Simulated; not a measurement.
# In2As3: properties of a relaxed candidate

This session takes a relaxed cell of In2As3 and sets out to compute bands, density of states and charges.

Method: DFT PBE, scalar-relativistic, plane waves, PAW.

1 further run of the same task is left out (it didn't finish).

**1. Starting point**

The structure is trigonal, space group P-3m1 (No. 164). Conventional cell: a = 4.488 Å, b = 4.488 Å, c = 8.300 Å, α = 90.00°, β = 90.00°, γ = 120.00°. In (site symmetry 3m) has 4 As at 2.76 to 2.91 Å as nearest neighbours. As (site symmetry -3m) has 6 In at 2.91 Å as nearest neighbours. As (site symmetry 3m) has 3 As at 2.59 Å and 1 In at 2.76 Å as nearest neighbours.

Coordinates:

```xyz
5
Lattice="4.4884 0.0000 0.0000 -2.2442 3.8871 0.0000 0.0000 0.0000 8.3000" Properties=species:S:1:pos:R:3 pbc="T T T"
In    0.0000    2.5914    1.3297
In    2.2442    1.2957    6.9704
As    0.0000    0.0000    0.0000
As    0.0000    2.5914    4.0894
As    2.2442    1.2957    4.2107
```

It is the end of an earlier relaxation with the same method, from a database cell with other species swapped in; it needn't be the stable form of this composition. At a tolerance of 0.05 Å it has space group P-3m1 (No. 164); it has 28.96 Å³/atom, an uncorrected energy of +0.06 eV/atom over the elements.

**2. Bands, states and charges**

File input.yaml:

```yaml
crystal:
  lattice:
    - [4.4884326999, 0.0, 0.0]
    - [-2.24421635, 3.8870967413, 0.0]
    - [0.0, 0.0, 8.3000300831]
  atoms:
    - { symbol: In, position: [0.3333333333, 0.6666666667, 0.1602001926] }
    - { symbol: In, position: [0.6666666667, 0.3333333333, 0.8397998074] }
    - { symbol: As, position: [0.0, 0.0, 0.0] }
    - { symbol: As, position: [0.3333333333, 0.6666666667, 0.4926910482] }
    - { symbol: As, position: [0.6666666667, 0.3333333333, 0.5073089518] }
basis:
  ecutwfc: 420
kpoints:
  mp_grid: { grid: [12, 12, 6] }
  band_path:
    path:
      - [[0.0, 0.0, 0.0], [0.5, 0.0, 0.0], [0.33333333, 0.33333333, 0.0], [0.0, 0.0, 0.0], [0.0, 0.0, 0.5], [0.5, 0.0, 0.5], [0.33333333, 0.33333333, 0.5], [0.0, 0.0, 0.5]]
      - [[0.5, 0.0, 0.5], [0.5, 0.0, 0.0]]
      - [[0.33333333, 0.33333333, 0.5], [0.33333333, 0.33333333, 0.0]]
    npoints: 14
hamiltonian:
  xc: pbe
scf:
  occupations: { method: gaussian, width: 0.1 }
  n_extra_bands: 12
output:
  forces: true
  stress: true
  eigenvalues: true
  populations: true
  dos: { projected: true, de: 0.02, nscf_kmesh: { grid: [15, 15, 8] } }
  bader: true
  write_density: true
  write_potential: true
  elf: true
  volumetric_format: npy
```

Launch:

```sh
> dft run input.yaml --threads 1 --pin off --max-ram 2560MiB --backend cpu --events-out ev --progress --plain --runs-dir out
```

What it wrote:

```text
Warning: RAYON_NUM_THREADS=1 ignored (pool sized by the plan → 1); use --threads N
scf.n_extra_bands = 12 over 36 filled bands (N_el = 71.0): the run solves 48 bands
Engine: dft, x86_64-unknown-linux-gnu
Pseudopotentials: kind: paw
Pseudopotential: In, paw, valence charge 13, recommended cutoff 420 eV (normal), In.paw
Pseudopotential: As, paw, valence charge 15, recommended cutoff 420 eV (normal), As.paw
Functional definition: PBE
  parameter kappa = 0.804
  parameter beta = 0.06672455060314922
  exchange = pbe_x(kappa = kappa, mu = beta*pi^2/3)
  correlation = pbe_c(beta = beta)
Crystal: 5 atoms, lattice volume = 144.810 Å³
Basis set: ecut = 420 eV, 2829 PW (Γ), exchange–correlation on 64×64×120 points (8 copies of the dense FFT grid, shifted against one another)
Bands: 48, of which v1, the nominal top of the filled ones, is band 36 counted from 1 (35 counted from 0)
Symmetry: 12 space group operations
Space group: P-3m1 (ITA 164), of the structure as read, at distance tolerance 5.3e-5 Å
k-points: 100 of 864
Non-local potential: In, projectors of the file, l = 0: 2, l = 1: 2, l = 2: 2, l = 3: 2
Non-local potential: As, projectors of the file, l = 0: 2, l = 1: 2, l = 2: 3, l = 3: 1
PAW form: soft (Blöchl's): semilocal exchange-correlation on the pseudo side does not see the compensation charge
PAW one-centre angular grid: In, 590 points (default); XC on 64 Gauss nodes
PAW one-centre angular grid: As, 590 points (default); XC on 64 Gauss nodes
Initial density: superposition of atomic densities (neutral atoms: chi_scale 0, normalization atom), corrected by the library's trained network
Initial wavefunctions: pseudopotential atomic-orbital guess
Functional: x = pbe(κ = 0.804, μ = 0.2195149727645171), c = pbe(β = 0.06672455060314922)
SCF iter   1: F=—  HF=-25763.827896 eV  |F-HF|=—  |Δ(HF+E_count)|=         —  Δρ=3.08e-3  dr2=7.80e-2  ethr=1.77e-3  ⟨swp⟩=7.4  Hψ=19819  notcnv=0  defer=117
preconditioner: auto → LDOS  [metal: Δε(μ)=0.005 eV  Ē_g=14.188 eV  σ=0.100 eV  W_gap=0.03  n_scr=36 (ndim 8)  ℏωp=19.8 eV  f_vac=0.079  D(μ)=2.14/eV (n_scr^D=10)  β→1.0]
SCF iter   2: F=—  HF=-25763.817214 eV  |F-HF|=—  |Δ(HF+E_count)|=   1.07e-2  Δρ=1.70e-3  dr2=4.95e-3  ethr=1.10e-4  ⟨swp⟩=2.0  Hψ=7385  notcnv=0  defer=352
SCF iter   3: F=—  HF=-25763.816275 eV  |F-HF|=—  |Δ(HF+E_count)|=   9.39e-4  Δρ=1.05e-3  dr2=2.00e-3  ethr=6.97e-6  ⟨swp⟩=2.0  Hψ=7864  notcnv=0  defer=352
SCF iter   4: F=—  HF=-25763.815571 eV  |F-HF|=—  |Δ(HF+E_count)|=   7.05e-4  Δρ=3.65e-4  dr2=2.47e-4  ethr=2.81e-6  ⟨swp⟩=2.0  Hψ=6052  notcnv=0  defer=352
SCF iter   5: F=—  HF=-25763.815478 eV  |F-HF|=—  |Δ(HF+E_count)|=   9.26e-5  Δρ=8.30e-5  dr2=1.58e-5  ethr=3.48e-7  ⟨swp⟩=2.0  Hψ=6339  notcnv=0  defer=352
SCF iter   6: F=—  HF=-25763.815474 eV  |F-HF|=—  |Δ(HF+E_count)|=   4.19e-6  Δρ=1.38e-5  dr2=2.94e-7  ethr=2.23e-8  ⟨swp⟩=2.0  Hψ=6344  notcnv=0  defer=352
SCF iter   7: F=-25763.815474 eV  HF=-25763.815474 eV  |F-HF|=7.71e-10  |Δ(HF+E_count)|=   1.25e-7  Δρ=2.82e-6  dr2=7.46e-9  ethr=1.41e-10  ⟨swp⟩=13.7  Hψ=37121  notcnv=0
SCF 1 converged in 7 iterations: F = -25763.815474 eV  dr2 = 7.46e-9
NSCF: frozen V_eff on 129 k-points
NSCF: frozen V_eff on 192 k-points
SCF converged after 7 iterations
Free energy (F): -25763.815474 eV
Harris-Foulkes:  -25763.815474 eV  (|F-HF|=7.71e-10)
Internal energy: -25763.806325 eV  (E = F + TS)
E sigma→0 (E₀):  -25763.810899 eV
Entropy (-TS):   -0.009149 eV (-1.830 meV/atom)
Fermi energy:    7.675332 eV
--- Per-component energies (eV) ---
  E_band       = -935.166909
  E_kinetic    = 787.873581
  E_local      = -8610.034287  (includes V_loc(G=0)·N_el)
  E_nonlocal   = -1279.648054
  E_hartree    = 4250.722813
  E_xc         = -667.345656
  E_vxc        = -434.396355  (∫ρ·V_xc dr)
  E_paw        = -13809.011059  (= ΣΔE_a)
  E_vpaw       = 99.593639  (= ΣTr[D̂ρ^β])
  E_aug_tail   = 0.000076  (compensation charges beyond the density's cutoff)
  E_ewald      = -6436.363738
  E_smearing   = -0.009149  (= −TS)
  E_closure    = 0.000000  (closes the sum)
  Σ components = -25763.815474   (vs F -25763.815474, Δ=0.00e0)
--- Forces (eV/Å), atoms counted from 1 ---
  atom   1  In    -0.00000000    -0.00000000     0.00099554
  atom   2  In     0.00000000     0.00000000    -0.00099554
  atom   3  As     0.00000000    -0.00000000     0.00000000
  atom   4  As    -0.00000000     0.00000000     0.00104370
  atom   5  As     0.00000000    -0.00000000    -0.00104370
  max |Σ_I F_I| component: 1.85e-17 eV/Å
--- Stress (GPa, compression-positive) ---
        0.005586      -0.000000       0.000000
       -0.000000       0.005586      -0.000000
        0.000000      -0.000000       0.018258
  P = ⅓ Tr σ = 0.0098 GPa (0.098 kbar)
--- Band table (eV; the first three rows and the last of 100) ---
  k-point 0: bands = ["-28.3216", "-28.3216", "-28.2762", "-28.2762", "-28.2428", "-28.2428", "-28.2418", "-28.2136", "-28.2136", "-28.1847", "-27.9361", "-27.9361", "-27.9042", "-27.9042", "-27.8922", "-7.0523", "-7.0280", "-7.0280", "-7.0280", "-7.0027", "-7.0027", "-6.9673", "-6.9673", "-6.9093", "-6.9093", "-5.5169", "-3.7726", "0.2256", "1.9072", "4.3164", "4.3164", "4.4379", "5.3409", "6.3280", "6.3280", "8.0134", "8.8252", "8.8252", "9.9449", "9.9449", "10.0414", "10.0825", "12.5189", "12.5189", "13.0978", "13.8069", "14.6724", "14.6724"]
  k-point 1: bands = ["-28.3216", "-28.3216", "-28.2762", "-28.2762", "-28.2428", "-28.2428", "-28.2418", "-28.2136", "-28.2136", "-28.1847", "-27.9361", "-27.9361", "-27.9042", "-27.9042", "-27.8922", "-7.0640", "-7.0281", "-7.0281", "-7.0155", "-7.0026", "-7.0026", "-6.9672", "-6.9672", "-6.9094", "-6.9094", "-5.5130", "-3.7905", "0.2767", "1.9780", "3.9909", "4.3165", "4.3165", "5.6773", "6.3366", "6.3366", "8.0167", "8.7820", "8.7820", "9.9415", "9.9415", "10.1159", "10.2140", "12.6665", "12.6665", "12.8768", "13.8029", "14.7814", "14.7814"]
  k-point 2: bands = ["-28.3216", "-28.3216", "-28.2762", "-28.2762", "-28.2428", "-28.2428", "-28.2419", "-28.2136", "-28.2136", "-28.1847", "-27.9361", "-27.9361", "-27.9042", "-27.9042", "-27.8922", "-7.0772", "-7.0283", "-7.0283", "-7.0025", "-7.0025", "-7.0005", "-6.9668", "-6.9668", "-6.9097", "-6.9097", "-5.5049", "-3.8261", "0.3787", "2.2127", "3.2953", "4.3167", "4.3167", "6.0513", "6.3542", "6.3542", "8.0168", "8.6995", "8.6995", "9.9337", "9.9337", "10.2343", "10.6783", "12.2729", "13.0168", "13.0168", "13.7105", "15.0591", "15.0591"]
  k-point 99: bands = ["-28.3544", "-28.3084", "-28.3084", "-28.2481", "-28.2403", "-28.2295", "-28.2295", "-28.2105", "-28.2022", "-28.2022", "-27.9359", "-27.9359", "-27.9043", "-27.9043", "-27.8920", "-7.1217", "-7.0194", "-7.0194", "-6.9929", "-6.9864", "-6.9864", "-6.9741", "-6.9495", "-6.9495", "-6.9111", "-3.4635", "-3.4635", "-2.6421", "1.9306", "1.9306", "2.5231", "5.2138", "5.2138", "5.5451", "7.2298", "7.2298", "8.7832", "8.7832", "9.4803", "11.7066", "11.7066", "12.6938", "13.4250", "13.4250", "13.5496", "14.1121", "14.3795", "16.3745"]
--- Löwdin populations: 5 sites ---
  site symbol       q [e]
     0     In     12.7966
     1     In     12.7966
     2     As     15.2409
     3     As     15.0166
     4     As     15.0166
  spilling = 0.001869 (of n_electrons = 71.000000)
--- Bader charges: 5 sites ---
  site symbol  charge [e]  shift [e]
     0     In      0.5821     0.0001
     1     In      0.5821     0.0001
     2     As     -0.7884     0.0000
     3     As     -0.1879     0.0001
     4     As     -0.1879     0.0001
  estimated error of the sums over rays = 2.1e-4 e
```

It took 2.4 min on 1 thread of Intel Xeon 6975P-C (Granite Rapids), shared host; peak memory 1.1 GiB.

Per atom:

```
atom  Löwdin electrons  Bader charge (e)  Bader volume (Å³)
 In1             12.80             +0.58               27.4
 In2             12.80             +0.58               27.4
 As3             15.24             -0.79               31.9
 As4             15.02             -0.19               29.1
 As5             15.02             -0.19               29.1
```

From bands.tsv, the levels nearest the Fermi level at the path's corners, in eV from the Fermi level:

| point | band 32 | band 33 | band 34 | band 35 | band 36 | band 37 | band 38 | band 39 |
| --- | --- | --- | --- | --- | --- | --- | --- | --- |
| Γ | -3.24 | -2.33 | -1.35 | -1.35 | 0.34 | 1.15 | 1.15 | 2.27 |
| M | -3.27 | -2.37 | -2.05 | -1.31 | -1.27 | 1.75 | 2.09 | 2.45 |
| K | -3.19 | -3.19 | -2.35 | 1.07 | 1.07 | 1.13 | 1.13 | 2.91 |
| Γ | -3.24 | -2.33 | -1.35 | -1.35 | 0.34 | 1.15 | 1.15 | 2.27 |
| A | -3.36 | -1.49 | -1.31 | -1.31 | 0.34 | 0.98 | 0.98 | 2.25 |
| L | -3.09 | -2.79 | -2.47 | -1.57 | -0.82 | 0.61 | 2.40 | 3.18 |
| H | -2.46 | -2.46 | -2.13 | -0.45 | -0.45 | 1.11 | 1.11 | 1.80 |
| A | -3.36 | -1.49 | -1.31 | -1.31 | 0.34 | 0.98 | 0.98 | 2.25 |
| L | -3.09 | -2.79 | -2.47 | -1.57 | -0.82 | 0.61 | 2.40 | 3.18 |
| M | -3.27 | -2.37 | -2.05 | -1.31 | -1.27 | 1.75 | 2.09 | 2.45 |
| H | -2.46 | -2.46 | -2.13 | -0.45 | -0.45 | 1.11 | 1.11 | 1.80 |
| K | -3.19 | -3.19 | -2.35 | 1.07 | 1.07 | 1.13 | 1.13 | 2.91 |

Counts of states by energy window (eV from the Fermi level), total and by projection:

```csv
from,to,total,In 5s,In 5p,As 4s,As 4p
-8,-7,0.17,0.01,0.01,0.13,0.02
-7,-6,0.61,0.28,0.06,0.02,0.26
-6,-5,2.00,0.80,0.15,0.12,0.91
-5,-4,2.82,0.76,0.12,0.10,1.83
-4,-3,1.94,0.10,0.42,0.03,1.38
-3,-2,3.19,0.16,0.74,0.12,2.14
-2,-1,2.58,0.11,0.35,0.19,1.89
-1,0,1.88,0.34,0.32,0.13,1.05
0,1,2.04,0.35,0.65,0.16,0.81
1,2,2.78,0.25,0.66,0.21,1.47
2,3,3.33,0.18,1.52,0.16,1.20
3,4,3.28,0.19,1.43,0.09,1.14
4,5,3.67,0.11,1.74,0.04,1.10
5,6,3.20,0.04,1.47,0.04,0.96
```

A further 56 or so states lie below the table's range.

Density in a lattice plane of the grid's cell (edges 4.49 and 8.30 Å, at 0.333 of the third edge), which holds In and As.

Values in e/Å³, 12 rows by 6 columns:
```
 0.14  0.14  0.14  0.58  2.82  0.57
 0.11  0.05  0.11  1.80 11.96  1.72
 0.06  0.02  0.06  0.42  1.75  0.41
 0.05  0.03  0.05  0.18  0.34  0.18
 0.12  0.10  0.12  0.50  2.91  0.49
 0.20  0.17  0.20  1.51 29.22  1.35
 0.12  0.11  0.12  0.39  1.40  0.39
 0.05  0.06  0.05  0.08  0.12  0.08
 0.06  0.09  0.06  0.03  0.02  0.03
 0.11  0.20  0.11  0.03  0.02  0.03
 0.14  0.25  0.14  0.05  0.03  0.05
 0.16  0.24  0.15  0.11  0.14  0.11
```
Columns run along the first of these edges and rows up along the second, over one cell in 6 and 12 even steps from the bottom left corner. Atoms in the plane (fractional): In at (0.67, 0.84), As at (0.67, 0.51).

ELF in the same plane.

Ten even steps from ' ' (0.00) to '@' (0.75):
```
++******==--------------
==++++++==----::..::----
--------------      ----
::......::----..  ..----
..      ..------::------
..      ..::==========::
..........--##%%@@%%##--
----==----++%%%%%%%%%%++
==++**++==**##++--++%%**
++++**++++####====--%%##
==++++++==##%%##**##%%##
----==----++%%@@@@@@%%++
..::::::..::**%%@@%%**::
....::....  ..--==--..  
..::::::....            
::------::..          ..
----------::          ::
==++++====::..      ..::
++**##**==::..........::
++**##**++--::------::--
```
Columns run along the first of these edges and rows up along the second, over one cell in 12 and 20 even steps from the bottom left corner. Atoms in the plane (fractional): In at (0.67, 0.84), As at (0.67, 0.51).

Both are smooth fields of the valence electrons: close to the nuclei they are not physical.

The highest ELF values outside the cores: 0.76 beside As, off the lines to its neighbours, 1.1 Å from As; 0.73 on the As–In line, 1.1 Å from As.

**3. Changed: occupations.width 0.01, mixing.algorithm msr1, mixing.beta 0.1, mixing.ndim 4**

File input.yaml:

```yaml
crystal:
  lattice:
    - [4.4884326999, 0.0, 0.0]
    - [-2.24421635, 3.8870967413, 0.0]
    - [0.0, 0.0, 8.3000300831]
  atoms:
    - { symbol: In, position: [0.3333333333, 0.6666666667, 0.1602001926] }
    - { symbol: In, position: [0.6666666667, 0.3333333333, 0.8397998074] }
    - { symbol: As, position: [0.0, 0.0, 0.0] }
    - { symbol: As, position: [0.3333333333, 0.6666666667, 0.4926910482] }
    - { symbol: As, position: [0.6666666667, 0.3333333333, 0.5073089518] }
basis:
  ecutwfc: 420
kpoints:
  mp_grid: { grid: [12, 12, 6] }
hamiltonian:
  xc: pbe
scf:
  occupations: { method: gaussian, width: 0.01 }
  mixing: { algorithm: msr1, beta: 0.1, ndim: 4 }
output:
  forces: true
  eigenvalues: true
  stress: true
```

Launch:

```sh
> dft run input.yaml --threads 1 --pin off --max-ram 2560MiB --backend cpu --events-out ev --progress --plain --runs-dir out
```

What it wrote, cut to the lines that bear on the results:

```text
Warning: RAYON_NUM_THREADS=1 ignored (pool sized by the plan → 1); use --threads N
[...]
Pseudopotentials: kind: paw
Pseudopotential: In, paw, valence charge 13, recommended cutoff 420 eV (normal), In.paw
Pseudopotential: As, paw, valence charge 15, recommended cutoff 420 eV (normal), As.paw
Functional definition: PBE
[...]
Crystal: 5 atoms, lattice volume = 144.810 Å³
Basis set: ecut = 420 eV, 2829 PW (Γ), exchange–correlation on 64×64×120 points (8 copies of the dense FFT grid, shifted against one another)
Bands: 43, of which v1, the nominal top of the filled ones, is band 36 counted from 1 (35 counted from 0)
Symmetry: 12 space group operations
Space group: P-3m1 (ITA 164), of the structure as read, at distance tolerance 5.3e-5 Å
k-points: 100 of 864
[...]
SCF iter   1: F=—  HF=-25763.822515 eV  |F-HF|=—  |Δ(HF+E_count)|=         —  Δρ=3.08e-3  dr2=7.55e-2  ethr=1.77e-3  ⟨swp⟩=6.8  Hψ=16641  notcnv=0
[...]
SCF iter   9: F=-25763.811565 eV  HF=-25763.811565 eV  |F-HF|=4.78e-8  |Δ(HF+E_count)|=   6.71e-8  Δρ=6.12e-6  dr2=7.46e-8  ethr=1.41e-10  ⟨swp⟩=7.8  Hψ=16949  notcnv=0
[...]
SCF converged after 9 iterations
Free energy (F): -25763.811565 eV
[...]
E sigma→0 (E₀):  -25763.811497 eV
Entropy (-TS):   -0.000135 eV (-0.027 meV/atom)
Fermi energy:    7.657554 eV
[...]
--- Forces (eV/Å), atoms counted from 1 ---
  atom   1  In    -0.00000000    -0.00000000    -0.00877956
  atom   2  In     0.00000000     0.00000000     0.00877956
  atom   3  As     0.00000000     0.00000000     0.00000000
  atom   4  As    -0.00000000     0.00000000     0.00328238
  atom   5  As     0.00000000    -0.00000000    -0.00328238
[...]
--- Stress (GPa, compression-positive) ---
       -0.046674      -0.000000       0.000000
       -0.000000      -0.046674      -0.000000
        0.000000      -0.000000       0.067946
  P = ⅓ Tr σ = -0.0085 GPa (-0.085 kbar)
--- Band table (eV; the first three rows and the last of 100) ---
[...]
```

It took 30 s on 1 thread of Intel Xeon 6975P-C (Granite Rapids), shared host; peak memory 0.74 GiB.

```
    run     ending        energy change  pressure (GPa)  gap (eV)  force (eV/Å)  cycles     time
 step 2  converged                    0             0.0      0.00          0.00       7  2.4 min
variant  converged  -0.1 meV/atom (σ→0)             0.0      0.00          0.01       9     30 s
```

Changing the smearing and mixing hardly moves the energy: -0.1 meV/atom.

**4. Outcome**

| quantity | value |
| --- | --- |
| gap | none (metal) |
| states at the Fermi level | 1.95 per eV per cell |
| Bader charges | In +0.58, As -0.79 to -0.19 e |

**Reading.** There is no gap at this level. Of the projected weight within 0.25 eV of the Fermi level, the largest part is As 4p (50 %) and In 5s (23 %). Bader charges reach 0.8 e, so charge transfer in this metal is moderate.
